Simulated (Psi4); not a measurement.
# InHBr (SMILES [Br][InH]) at UPBE0/def2-TZVP (core potential, ints tolerance 1e-10, sweep point 5)

Aim: the vertical doublet–quartet gap of InHBr at UPBE0/def2-TZVP (core potential, ints tolerance 1e-10, sweep point 5), from 2 runs. 

The results are computed with Psi4 1.11.

4 further runs of the same task are left out: 4 set aside as unsound or not needed.

**1. Starting point**

InHBr: 3 atoms, total charge 0, spin state doublet. SMILES: `[Br][InH]`. The shape is that of a PBE0-D4/def2-TZVP optimisation.

Bond lengths: Br1–In2 2.511 Å, In2–H3 1.772 Å. Angles: Br1–In2–H3 115.9°.

**2. A single-point energy at UPBE0/def2-TZVP (core potential, ints tolerance 1e-10, sweep point 5)**

The input, run.py:

```python
import psi4

psi4.set_memory(1600000000)
psi4.set_num_threads(1)
psi4.set_output_file('output.dat', False)

geom = psi4.geometry("""
0 2
Br     1.752400    -0.309300     0.917000
In    -0.424600    -0.617800    -0.295300
H     -1.338700     0.862200    -0.635000
symmetry c1
""")

psi4.set_options({
    'reference': 'uks',
    'puream': True,
    'scf_type': 'direct',
    'dft_radial_points': 99,
    'dft_spherical_points': 590,
    'ints_tolerance': 1e-10,
    'maxiter': 150,
})

e, wfn = psi4.energy('pbe0/def2-TZVP', molecule=geom, return_wfn=True)
print(f'total energy {e:.8f} hartree = {e * 27.211386:.5f} eV')
```

Command:

```
python run.py
```

output.dat:

```text
[...]
    !!!  WARNING: ECP capability is in beta. Please check occupations closely.  !!!
[...]
  Running in c1 symmetry.
[...]
  Nuclear repulsion =  166.249835763362228
[...]
  Multiplicity = 2
[...]
  Nalpha       = 29
  Nbeta        = 28
[...]
    Number of basis functions: 104
[...]
   @DF-UKS iter   1: -2764.16472954409301   -1.94848e+00   1.53949e-02 DIIS/ADIIS
[...]
   @UKS iter  11: -2764.61441424375971   -3.84889e-08   3.28177e-07 DIIS
[...]
   @S^2 Observed:                7.566000856E-01
[...]
    Orbital Energies [Eh]
    ---------------------
    Alpha Occupied:
       1A   -483.235066     2A    -62.635275     3A    -56.407831
       4A    -56.406124     5A    -56.405947     6A     -8.754307
       7A     -6.561582     8A     -6.556389     9A     -6.555781
      10A     -4.739944    11A     -3.138184    12A     -3.132348
      13A     -3.128977    14A     -2.647658    15A     -2.646321
      16A     -2.645806    17A     -2.641754    18A     -2.641737
      19A     -0.816368    20A     -0.807349    21A     -0.805827
      22A     -0.803070    23A     -0.800812    24A     -0.750686
      25A     -0.439508    26A     -0.340507    27A     -0.302231
      28A     -0.300946    29A     -0.229761
    Alpha Virtual:
[...]
  @UKS Final Energy: -2764.61441424375971
   => Energetics <=
    Nuclear Repulsion Energy =            166.2498357633622277
    One-Electron Energy =               -4250.4638472858277964
    Two-Electron Energy =                1401.2935970659329996
    DFT Exchange-Correlation Energy =     -81.6939997872269714
    Empirical Dispersion Energy =           0.0000000000000000
    VV10 Nonlocal Energy =                  0.0000000000000000
    Total Energy =                      -2764.6144142437597111
[...]
 Multipole Moments:
 ------------------------------------------------------------------------------------
     Multipole            Electronic (a.u.)      Nuclear  (a.u.)        Total (a.u.)
 ------------------------------------------------------------------------------------
 L = 1.  Multiply by 2.5417464519 to convert [e a0] to [Debye]
 Dipole X            :        -55.8378507           54.7982429           -1.0396078
 Dipole Y            :         -9.2236093            8.9543509           -0.2692584
 Dipole Z            :          0.0000010            0.0000000            0.0000010
 Magnitude           :                                                    1.0739108
[...]
```

Standard output:

```text
total energy -2764.61441424 hartree = -75228.98997 eV
```

Wall time 8.7 s (1 thread of AMD EPYC 9R45 (Zen 5), shared host); peak memory 0.65 GiB.

**3. The quartet**

The input, job.py:

```python
import psi4

psi4.set_memory(1600000000)
psi4.set_num_threads(1)
psi4.set_output_file('output.dat', False)

geom = psi4.geometry("""
0 4
Br     1.752400    -0.309300     0.917000
In    -0.424600    -0.617800    -0.295300
H     -1.338700     0.862200    -0.635000
symmetry c1
""")

psi4.set_options({
    'basis': 'def2-TZVP',
    'reference': 'uks',
    'puream': True,
    'scf_type': 'direct',
    'dft_radial_points': 99,
    'dft_spherical_points': 590,
    'ints_tolerance': 1e-10,
    'maxiter': 150,
})

e_tot, wfn = psi4.energy('pbe0', return_wfn=True)
print(f'total energy {e_tot:.8f} hartree = {e_tot * 27.211386:.5f} eV')
```

Command:

```
python job.py
```

output.dat:

```text
[...]
    !!!  WARNING: ECP capability is in beta. Please check occupations closely.  !!!
[...]
  Running in c1 symmetry.
[...]
  Nuclear repulsion =  166.249835763362228
[...]
  Multiplicity = 4
[...]
  Nalpha       = 30
  Nbeta        = 27
[...]
    Number of basis functions: 104
[...]
   @DF-UKS iter   1: -2764.03451862525753   -1.81827e+00   1.44777e-02 ADIIS/DIIS
[...]
   @UKS iter  18: -2764.44359050261801   -3.28992e-08   4.65886e-07 DIIS
[...]
   @S^2 Observed:                3.763546441E+00
[...]
    Orbital Energies [Eh]
    ---------------------
    Alpha Occupied:
       1A   -483.311749     2A    -62.710916     3A    -56.486272
       4A    -56.481378     5A    -56.480542     6A     -8.830468
       7A     -6.644434     8A     -6.630478     9A     -6.627886
      10A     -4.727503    11A     -3.123564    12A     -3.121943
      13A     -3.115983    14A     -2.728427    15A     -2.725621
      16A     -2.723503    17A     -2.713122    18A     -2.713038
      19A     -0.851065    20A     -0.801440    21A     -0.790829
      22A     -0.789459    23A     -0.786801    24A     -0.783110
      25A     -0.477939    26A     -0.398683    27A     -0.375831
      28A     -0.359219    29A     -0.246248    30A     -0.142096
    Alpha Virtual:
[...]
  @UKS Final Energy: -2764.44359050261801
   => Energetics <=
    Nuclear Repulsion Energy =            166.2498357633622277
    One-Electron Energy =               -4248.0369915614519414
    Two-Electron Energy =                1398.9948019225951157
    DFT Exchange-Correlation Energy =     -81.6512366271231258
    Empirical Dispersion Energy =           0.0000000000000000
    VV10 Nonlocal Energy =                  0.0000000000000000
    Total Energy =                      -2764.4435905026180080
[...]
 Multipole Moments:
 ------------------------------------------------------------------------------------
     Multipole            Electronic (a.u.)      Nuclear  (a.u.)        Total (a.u.)
 ------------------------------------------------------------------------------------
 L = 1.  Multiply by 2.5417464519 to convert [e a0] to [Debye]
 Dipole X            :        -54.6137064           54.7982429            0.1845365
 Dipole Y            :         -8.8381583            8.9543509            0.1161926
 Dipole Z            :          0.0005797            0.0000000            0.0005797
 Magnitude           :                                                    0.2180706
[...]
```

On the terminal:

```text
total energy -2764.44359050 hartree = -75224.34162 eV
```

Wall time 12 s (1 thread of AMD EPYC 9R45 (Zen 5), shared host); peak memory 0.66 GiB.

**4. What came out**

At UPBE0/def2-TZVP (core potential, ints tolerance 1e-10, sweep point 5):

| quantity | value |
| --- | --- |
| doublet: total energy | -2764.61441 Eh |
| doublet: dipole moment | 2.73 D |
| doublet: HOMO energy (highest over α and β) | -6.25 eV |
| doublet: LUMO energy (lowest over α and β) | -3.45 eV |
| doublet: ⟨S²⟩ | 0.757 |
| quartet: total energy | -2764.44359 Eh |
| quartet: dipole moment | 0.55 D |
| quartet: HOMO energy (highest over α and β) | -3.87 eV |
| quartet: ⟨S²⟩ | 3.764 |
| vertical energy of the quartet above the doublet | 4.648 eV |

At this shape the quartet lies 4.65 eV (448 kJ/mol) above the doublet.
